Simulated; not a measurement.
# H₂ on a two-dimensional sheet of InSb of the honeycomb type: a line through a two-coordinate scan, part 2 of 4

Aim: follow the energy of H₂ on a two-dimensional sheet of InSb of the honeycomb type (2 atoms of substrate and one adsorbate in a 1 × 1 cell) along one coordinate, distance H3-H4, with the other held at height of the H2 axis above the plane of In1 = 1.73 Å.

DFT PBE+D3(BJ), scalar-relativistic, plane waves, PAW.

## 6. Grid point (0.919 Å, 1.73 Å)

Input file input.yaml:

```yaml
crystal:
  lattice:
    - [4.6453219063, 0.0, 0.0]
    - [-2.3226609532, 4.0229667796, 0.0]
    - [0.0, 0.0, 18.7745581424]
  atoms:
    - { symbol: In, position: [0.3333333333, 0.6666666667, 0.2543100139] }
    - { symbol: Sb, position: [0.6666666667, 0.3333333333, 0.2130542817] }
    - { symbol: H, position: [0.1142191883, 0.5571098425, 0.3464559908] }
    - { symbol: H, position: [-0.1142191883, 0.4428901575, 0.3464559908] }
basis:
  ecutwfc: 420
kpoints:
  mp_grid: { grid: [6, 6, 1] }
hamiltonian:
  xc: pbe
  pseudopotentials: { kind: paw, paw: { folder: soft_1 } }
  dispersion: d3bj
scf:
  occupations: { method: gaussian, width: 0.05 }
output:
  forces: true
  eigenvalues: true
  write_density: true
  write_potential: true
  elf: true
  volumetric_format: npy
efield:
  axis: 3
  dipole_correction: true
  ramp_width: 0.04
```

Command:

```
> dft run input.yaml --threads 1 --pin off --max-ram 3072MiB --backend cpu --events-out ev --progress --plain --runs-dir out
```

Log:

```text
Warning: the atoms were moved onto the symmetric positions of the space group found under crystal.symmetry.tolerance 1.0e-5 (fractional; no operation is sought that the atoms, as they stand in a round, miss by more than twice it, and no atom is moved by as much as it), and the run uses the moved positions. Before a round's move an operation carried an atom to 2.31e-6 Å from where it should land, the largest such distance. Atom 2 (counting from 0) moved farthest, by 1.15e-6 Å; the longest move in fractions of the cell, of whichever atom, is 0.02 of the tolerance, in 1 round. To run the atoms as typed, lower crystal.symmetry.tolerance until the operations that they miss are no longer found, or set crystal.symmetry.detect: false (a key that needs symmetry detection or time reversal refuses this as the deck is read). The positions used, in the order of the run's atom list: position: [0.3333333333, 0.66666666665, 0.2543100139]; position: [0.6666666667, 0.3333333333499999, 0.2130542817]; position: [0.1142191883, 0.5571095941499999, 0.3464559908]; position: [-0.1142191883, 0.44289040584999995, 0.3464559908]; The lattice was moved too: crystal.lattice keeps the space group found at crystal.symmetry.tolerance 1.0e-5 only nearly: the operation that it misses by the most changes a squared length by the fraction 1.77e-11. The run uses the lattice that is a stretch of the typed one, with no rotation, onto the one that keeps every operation to a double's rounding (on a very oblique basis the stretch itself rounds by more); the deck's lattice vector that moved farthest moved by 2.05e-11 Å. To run the lattice as typed, set crystal.symmetry.detect: false, as for the atoms. crystal.lattice made exact, in Å and degrees: [[4.645321906282237, 1.0255863018275766e-11, 0.0], [-2.3226609531822366, 4.022966779610256, 0.0], [0.0, 0.0, 18.7745581424]]. Pasted over the deck's crystal.lattice, beside positions in fractional coordinates, it runs the same cell (given as lengths and angles, that cell in the form's own orientation, a rigid turn of the misfit's size from the one run here, for which a checkpoint.post_process_only pass over this run's state can be refused: where this run relaxes nothing, give such a pass this deck's own crystal.lattice, as typed; behind a relaxation, as crystal.lattice, the state's own cell, identity.cell in its checkpoint.json), and a matrix so pasted ends this notice, except on a very skew basis of the lattice, where the rounding of the pasted numbers themselves can read as a misfit: the cell is then moved again, and that move is told again. The lattice as run is in this notice's lattice.as_run_ang field (Run.prep()["deck_notices"] in Python, the deck_notice line of an events file, deck_notices of dft run --dry-run=json, or deck_notices in record.json in the deck's checkpoint.write directory).
Warning: RAYON_NUM_THREADS=1 ignored (pool sized by the plan → 1); use --threads N
Engine: dft, x86_64-unknown-linux-gnu
Pseudopotentials: kind: paw
Pseudopotential: In, paw, valence charge 13, recommended cutoff 420 eV (normal), <dir>
Pseudopotential: Sb, paw, valence charge 15, recommended cutoff 420 eV (normal), <dir>
Pseudopotential: H, paw, valence charge 1, recommended cutoff 420 eV (normal), <dir>
Functional definition: PBE
  parameter kappa = 0.804
  parameter beta = 0.06672455060314922
  exchange = pbe_x(kappa = kappa, mu = beta*pi^2/3)
  correlation = pbe_c(beta = beta)
Crystal: 4 atoms, lattice volume = 350.858 Å³
Basis set: ecut = 420 eV, 6849 PW (Γ), exchange–correlation on 64×64×256 points (8 copies of the dense FFT grid, shifted against one another)
Bands: 19, of which v1, the nominal top of the filled ones, is band 15 counted from 1 (14 counted from 0)
Symmetry: 2 space group operations
Space group: Cm (ITA 8), of the structure as read, at distance tolerance 7.1e-5 Å
k-points: 13 of 36 (time reversal used)
Non-local potential: In, projectors of the file, l = 0: 2, l = 1: 2, l = 2: 2, l = 3: 1
Non-local potential: Sb, projectors of the file, l = 0: 2, l = 1: 2, l = 2: 2, l = 3: 1
Non-local potential: H, projectors of the file, l = 0: 2, l = 1: 1
PAW form: soft (Blöchl's): semilocal exchange-correlation on the pseudo side does not see the compensation charge
PAW one-centre angular grid: In, 590 points (default); XC on 64 Gauss nodes
PAW one-centre angular grid: Sb, 590 points (default); XC on 64 Gauss nodes
PAW one-centre angular grid: H, 110 points (default); XC on 64 Gauss nodes
Initial density: superposition of atomic densities (neutral atoms: chi_scale 0, normalization atom)
Initial wavefunctions: pseudopotential atomic-orbital guess
Functional: x = pbe(κ = 0.804, μ = 0.2195149727645171), c = pbe(β = 0.06672455060314922)
SCF iter   1: F=—  HF=-12113.422217 eV  |F-HF|=—  |Δ(HF+E_count)|=         —  Δρ=1.95e-2  dr2=1.60e0  ethr=3.10e-3  p=0.000 e·Å  D=1.71e-6 V/Å  ΔV_dip=-0.00 eV  dr2_dipole=3.94e-2  V_vac-E_F(+/−)=5.64/5.64 eV  ⟨swp⟩=7.8  Hψ=1561  notcnv=0
efield: sawtooth ramp at fractional position 0.7598 (placed from the atoms, in the widest stretch of the axis that holds none; the zero of the levels goes with the place), width 0.0400; the density the first Hamiltonian is built on has a dipole p = 0.000 e·Å; the dipole correction subtracts the counter field D = 1.71e-6 V/Å, which shifts the + side's vacuum level by -0.00 eV against the − side's; the planar-averaged density in the ramp window peaks in size at 2.1e-6 e/Å³
preconditioner: auto → Resta (q_TF=auto, 1.811 Å⁻¹)  ε∞=1.5  [insulator: Δε(μ)=0.388 eV  Ē_g=12.546 eV  σ=0.050 eV  W_gap=1.00  n_scr=40 (ndim 8)  ℏωp=8.9 eV  f_vac=0.681  D(μ)=0.00/eV (n_scr^D=0)  ε∞_Penn≈1.5  vacuum switching on, ρ_ref=1.1e-2 e/Å³]
SCF iter   2: F=—  HF=-12113.038269 eV  |F-HF|=—  |Δ(HF+E_count)|=   3.84e-1  Δρ=8.91e-3  dr2=4.64e-1  ethr=3.10e-3  p=0.143 e·Å  D=7.36e-2 V/Å  ΔV_dip=-1.38 eV  dr2_dipole=4.30e-2  V_vac-E_F(+/−)=4.26/5.64 eV  ⟨swp⟩=3.5  Hψ=549  notcnv=0
SCF iter   3: F=—  HF=-12113.040942 eV  |F-HF|=—  |Δ(HF+E_count)|=   2.67e-3  Δρ=4.99e-3  dr2=5.21e-1  ethr=1.55e-3  p=-0.012 e·Å  D=-5.96e-3 V/Å  ΔV_dip=0.11 eV  dr2_dipole=1.20e-1  V_vac-E_F(+/−)=4.87/4.76 eV  ⟨swp⟩=4.8  Hψ=741  notcnv=0
SCF iter   4: F=—  HF=-12112.938965 eV  |F-HF|=—  |Δ(HF+E_count)|=   1.02e-1  Δρ=1.20e-3  dr2=4.65e-3  ethr=1.55e-3  p=0.111 e·Å  D=5.74e-2 V/Å  ΔV_dip=-1.08 eV  dr2_dipole=7.64e-6  V_vac-E_F(+/−)=4.05/5.13 eV  ⟨swp⟩=3.2  Hψ=445  notcnv=0
SCF iter   5: F=—  HF=-12112.940657 eV  |F-HF|=—  |Δ(HF+E_count)|=   1.69e-3  Δρ=4.57e-4  dr2=8.92e-4  ethr=1.55e-5  p=0.117 e·Å  D=6.03e-2 V/Å  ΔV_dip=-1.13 eV  dr2_dipole=5.42e-5  V_vac-E_F(+/−)=3.95/5.09 eV  ⟨swp⟩=2.0  Hψ=425  notcnv=0
SCF iter   6: F=—  HF=-12112.940844 eV  |F-HF|=—  |Δ(HF+E_count)|=   1.86e-4  Δρ=1.32e-4  dr2=1.39e-4  ethr=2.97e-6  p=0.115 e·Å  D=5.94e-2 V/Å  ΔV_dip=-1.11 eV  dr2_dipole=1.64e-5  V_vac-E_F(+/−)=3.96/5.07 eV  ⟨swp⟩=2.0  Hψ=377  notcnv=0
SCF iter   7: F=—  HF=-12112.940828 eV  |F-HF|=—  |Δ(HF+E_count)|=   1.58e-5  Δρ=3.03e-5  dr2=6.60e-6  ethr=4.64e-7  p=0.116 e·Å  D=5.97e-2 V/Å  ΔV_dip=-1.12 eV  dr2_dipole=5.55e-7  V_vac-E_F(+/−)=3.95/5.07 eV  ⟨swp⟩=2.2  Hψ=370  notcnv=0
SCF iter   8: F=—  HF=-12112.940882 eV  |F-HF|=—  |Δ(HF+E_count)|=   5.41e-5  Δρ=6.45e-6  dr2=1.75e-7  ethr=2.20e-8  p=0.116 e·Å  D=5.98e-2 V/Å  ΔV_dip=-1.12 eV  dr2_dipole=8.62e-9  V_vac-E_F(+/−)=3.95/5.07 eV  ⟨swp⟩=3.0  Hψ=421  notcnv=0
SCF iter   9: F=-12112.940882 eV  HF=-12112.940882 eV  |F-HF|=7.19e-9  |Δ(HF+E_count)|=   2.19e-7  Δρ=1.77e-6  dr2=1.02e-8  ethr=3.33e-10  p=0.116 e·Å  D=5.98e-2 V/Å  ΔV_dip=-1.12 eV  dr2_dipole=6.49e-12  V_vac-E_F(+/−)=3.95/5.07 eV  ⟨swp⟩=13.4  Hψ=2190  notcnv=0
SCF 1 converged in 9 iterations: F = -12112.940882 eV  dr2 = 1.02e-8
WARN: The output density's exchange-correlation potential varies sharply where the density is thin. Do not read a vacuum level from v_tot or v_xc, or from such a field of the output density. On a cell that repeats whose density bears no net charge and no dipole along the vacuum's axis use v_es (v_loc + v_h of the components); under efield.dipole_correction with no amplitude use v_es + v_field, which holds any external_charges[].barrier, or the levels of the report's work_function block, which leave it out; under a non-zero efield.amplitude the vacuum is tilted and has no level; on a cell that repeats and bears such a dipole with no correction it is tilted too, and efield.dipole_correction with no amplitude gives each side of its ramp a level where efield: is served; in a cell that repeats whose density bears a net charge (total_charge, or a fill off its count) it is curved and has none; of a slab under crystal.periodic whose density bears no net charge use v_es, which has a level on each side, short of where the two are joined; of another it falls or rises all the way out and has none; of a slab beside external_charges read slab_vacuum_level instead, which it has where they leave it neutral. The grid or the basis barely resolves most such structure, and the values can differ between equally converged runs; as a rule a tighter scf.convergence.dr2_threshold does not remove it. Where the density itself ripples (under the LDA too) a higher basis.ecutwfc lessens it. The files hold the spikes' plane waves up to the density's cutoff. Files: v_tot_of_output_density and the like, and their columns of v_z.tsv (output.write_potential); v_xc_of_output_density and the like, and their columns of v_comp_z.tsv (output.write_potential_components). Measured: with its Gaussian average of σ = 0.25 Å subtracted twice, the exchange-correlation potential is over 0.1 eV at 124 of the grid points where the equally averaged density (valence and model cores) is under 1e-3 e/Å³, and 0.768 eV at the most among them, at an averaged density of 9.9e-4 e/Å³. The input density's (outcome.potential() and, of a run that writes arrays, v_tot and v_xc) is over 0.1 eV, so measured, at 125 points of its own thin density, 0.765 eV at the most. See output.write_potential in the manual, Limitations
SCF converged after 9 iterations
Free energy (F): -12112.940882 eV
Harris-Foulkes:  -12112.940882 eV  (|F-HF|=7.19e-9)
Internal energy: -12112.940882 eV  (E = F + TS)
E sigma→0 (E₀):  -12112.940882 eV
Entropy (-TS):   -0.000000 eV (-0.000 meV/atom)
Fermi energy:    -2.039757 eV
Dipole field:    D = 0.059782 V/Å  (p = 0.115916 e·Å, saw-weighted, corrected)
Work function:   Φ+ = 3.9505 eV   Φ− = 5.0729 eV
Levels:          The Fermi level and band energies are counted from a zero that moves with the ramp; work functions are not
--- Per-component energies (eV) ---
  E_band       = -532.331559
  E_kinetic    = 406.267823
  E_local      = -12909.774812  (includes V_loc(G=0)·N_el)
  E_nonlocal   = 718.547486
  E_hartree    = 6044.362824
  E_xc         = -257.888690
  E_vxc        = -200.743723  (∫ρ·V_xc dr)
  E_paw        = -8754.524410  (= ΣΔE_a)
  E_vpaw       = -636.709081  (= ΣTr[D̂ρ^β])
  E_aug_tail   = -0.001627  (compensation charges beyond the density's cutoff)
  E_efield     = 0.003465  (sawtooth field / dipole correction)
  E_vefield    = 1.351432  (∫n·V_field dr)
  E_ewald      = 2640.459261
  E_disp       = -0.392204  (pairwise vdW)
  E_smearing   = -0.000000  (= −TS)
  E_closure    = -0.000000  (closes the sum)
  Σ components = -12112.940882   (vs F -12112.940882, Δ=0.00e0)
--- Forces (eV/Å), atoms counted from 1 ---
  atom   1  In     0.64749094     0.37382907    -0.89771518
  atom   2  Sb    -0.66354280    -0.38309661    -0.74740610
  atom   3  H     -2.04371345    -1.17993851     1.51286826
  atom   4  H      2.05976103     1.18920359     0.13224784
  max |Σ_I F_I| component: 5.18e-6 eV/Å
--- Band table (eV; the first three rows and the last of 13) ---
  k-point 0: bands = ["-30.2411", "-30.2327", "-30.1437", "-30.1345", "-30.1165", "-16.7014", "-16.5913", "-16.5680", "-16.5122", "-16.4561", "-11.9498", "-9.0160", "-3.6100", "-2.3283", "-2.1914", "-1.8884", "1.1216", "1.2147", "1.5934"]
  k-point 1: bands = ["-30.2413", "-30.2324", "-30.1437", "-30.1345", "-30.1164", "-16.6988", "-16.5988", "-16.5649", "-16.5075", "-16.4567", "-11.7564", "-8.9932", "-4.6635", "-2.9731", "-2.4082", "-0.9046", "0.6684", "1.6482", "1.9574"]
  k-point 2: bands = ["-30.2415", "-30.2319", "-30.1436", "-30.1344", "-30.1163", "-16.6936", "-16.6141", "-16.5590", "-16.4995", "-16.4559", "-11.2614", "-9.0023", "-6.2184", "-3.2930", "-2.4192", "-1.1698", "0.1772", "2.2447", "2.8761"]
  k-point 12: bands = ["-30.2403", "-30.2332", "-30.1432", "-30.1338", "-30.1169", "-16.6968", "-16.5795", "-16.5680", "-16.5374", "-16.4399", "-10.6250", "-9.6145", "-6.4052", "-3.5288", "-3.3042", "-0.5628", "-0.0313", "2.3804", "3.5292"]
```

Wall time 8 s (1 thread of Intel Xeon Platinum 8488C (Sapphire Rapids), shared host); peak memory 0.53 GiB.

From the log: gap on the mesh 0.30 eV (a mesh can miss band crossings, so it may be none); dipole along +c 0.116 e·Å per cell.

Axes a, b and c in the maps are those of this run's conventional cell (a, b, c = 8.046, 4.645, 18.775 Å).

Density in a lattice plane of the grid's cell (edges 8.05 and 18.77 Å, at 0.000 of the third edge), which holds In and Sb and H.

Values in e/Å³, 12 rows by 6 columns:
```
 0.00  0.00  0.00  0.00  0.00  0.00
 0.00  0.00  0.00  0.00  0.00  0.00
 0.00  0.00  0.00  0.00  0.00  0.00
 0.00  0.00  0.00  0.00  0.00  0.00
 0.00  0.00  0.00  0.00  0.00  0.00
 0.00  0.00  0.00  0.00  0.00  0.00
 0.00  0.00  0.00  0.02  0.01  0.00
 0.00  0.01  0.07  0.92  0.14  0.02
 0.01  0.13  2.29  0.33 10.50  0.15
 0.01  0.10  0.88  0.10  0.05  0.02
 0.00  0.00  0.01  0.00  0.00  0.00
 0.00  0.00  0.00  0.00  0.00  0.00
```
Columns run along the first of these edges and rows up along the second, over one cell in 6 and 12 even steps from the bottom left corner. Atoms in the plane (fractional): In at (0.67, 0.25), Sb at (0.33, 0.21), H at (0.56, 0.35), H at (0.44, 0.35).

ELF in the same plane.

Ten even steps from '0' (0.00) to '9' (1.00):
```
0000000000
0000000000
0000000000
0000000000
0000000000
0000000000
0000000000
0000000000
0000000000
0000000000
0000020000
0000898100
0011999210
0044221231
0142350021
0240162210
0277630000
0067510000
0012100000
0000000000
```
Columns run along the first of these edges and rows up along the second, over one cell in 10 and 20 even steps from the bottom left corner. Atoms in the plane (fractional): In at (0.67, 0.25), Sb at (0.33, 0.21), H at (0.56, 0.35), H at (0.44, 0.35).

Both are smooth fields of the valence electrons: close to the nuclei they are not physical.

Maxima of ELF outside the ion cores: 1.00 at H; 0.85 beside Sb, off the lines to its neighbours, 1.7 Å from Sb; 0.67 on the Sb–In line, 1.3 Å from Sb.

## 7. Grid point (1.181 Å, 1.73 Å)

input.yaml: that of step 6 with these lines changed.

```diff
@@ -8,4 +8,4 @@
     - { symbol: Sb, position: [0.6666666667, 0.3333333333, 0.2130542817] }
-    - { symbol: H, position: [0.1142191883, 0.5571098425, 0.3464559908] }
-    - { symbol: H, position: [-0.1142191883, 0.4428901575, 0.3464559908] }
+    - { symbol: H, position: [0.1467822213, 0.5733914298, 0.3464559908] }
+    - { symbol: H, position: [-0.1467822213, 0.4266085702, 0.3464559908] }
 basis:
@@ -23,6 +23,2 @@
   eigenvalues: true
-  write_density: true
-  write_potential: true
-  elf: true
-  volumetric_format: npy
 efield:
```

Command:

```
> dft run input.yaml --threads 1 --pin off --max-ram 3072MiB --backend cpu --events-out ev --progress --plain --runs-dir out
```

Log, shortened:

```text
[...]
SCF converged after 9 iterations
Free energy (F): -12112.239580 eV
[...]
E sigma→0 (E₀):  -12112.239524 eV
Entropy (-TS):   -0.000111 eV (-0.028 meV/atom)
Fermi energy:    -2.311698 eV
Dipole field:    D = 0.021084 V/Å  (p = 0.040881 e·Å, saw-weighted, corrected)
Work function:   Φ+ = 4.5959 eV   Φ− = 4.9917 eV
[...]
  atom   2  Sb    -0.69989813    -0.40408637    -0.33350987
  atom   3  H     -2.00547183    -1.15785970     1.21852479
  atom   4  H      2.18009146     1.25867639    -0.56863455
[...]
--- Band table (eV; the first three rows and the last of 13) ---
  k-point 0: bands = ["-30.5337", "-30.5241", "-30.4514", "-30.4373", "-30.4256", "-16.7979", "-16.7147", "-16.6795", "-16.6568", "-16.5946", "-12.0776", "-8.2051", "-3.5303", "-2.5563", "-2.4465", "-2.2297", "0.3710", "1.2710", "1.4405"]
[...]
```

It took 6 s on 1 thread of Intel Xeon Platinum 8488C (Sapphire Rapids), shared host; peak memory 0.48 GiB.

This gives gap on the mesh 0.17 eV (a mesh can miss band crossings, so it may be none); dipole along +c 0.041 e·Å per cell.

## 8. The run at (1.495 Å, 1.73 Å)

input.yaml: that of step 7 with these lines changed.

```diff
@@ -8,4 +8,4 @@
     - { symbol: Sb, position: [0.6666666667, 0.3333333333, 0.2130542817] }
-    - { symbol: H, position: [0.1467822213, 0.5733914298, 0.3464559908] }
-    - { symbol: H, position: [-0.1467822213, 0.4266085702, 0.3464559908] }
+    - { symbol: H, position: [0.1858081463, 0.5929044771, 0.3464559908] }
+    - { symbol: H, position: [-0.1858081463, 0.4070955229, 0.3464559908] }
 basis:
```

Command:

```
> dft run input.yaml --threads 1 --pin off --max-ram 3072MiB --backend cpu --events-out ev --progress --plain --runs-dir out
```

Log, shortened:

```text
[...]
SCF converged after 9 iterations
Free energy (F): -12111.723198 eV
[...]
E sigma→0 (E₀):  -12111.722771 eV
Entropy (-TS):   -0.000854 eV (-0.213 meV/atom)
Fermi energy:    -2.447972 eV
Dipole field:    D = -0.027007 V/Å  (p = -0.052365 e·Å, saw-weighted, corrected)
Work function:   Φ+ = 5.1643 eV   Φ− = 4.6572 eV
[...]
  atom   2  Sb    -0.61135136    -0.35296387     0.32921830
  atom   3  H     -0.64567343    -0.37277973     0.65495471
  atom   4  H      0.89813985     0.51854128    -1.44619555
[...]
--- Band table (eV; the first three rows and the last of 13) ---
  k-point 0: bands = ["-30.8368", "-30.8274", "-30.7835", "-30.7672", "-30.7627", "-16.7937", "-16.7698", "-16.7626", "-16.6623", "-16.6326", "-12.2326", "-7.4481", "-3.4041", "-2.8042", "-2.7675", "-2.4035", "-0.2542", "1.2972", "1.3410"]
[...]
```

Run time: 6.1 s. Hardware: 1 thread of Intel Xeon Platinum 8488C (Sapphire Rapids), shared host; peak memory 0.52 GiB.

This gives work function 5.16 eV (top face), 4.66 eV (bottom face); gap on the mesh 0.12 eV, too small against the smearing to count; dipole along +c -0.052 e·Å per cell.

[end of part 2 of 4]
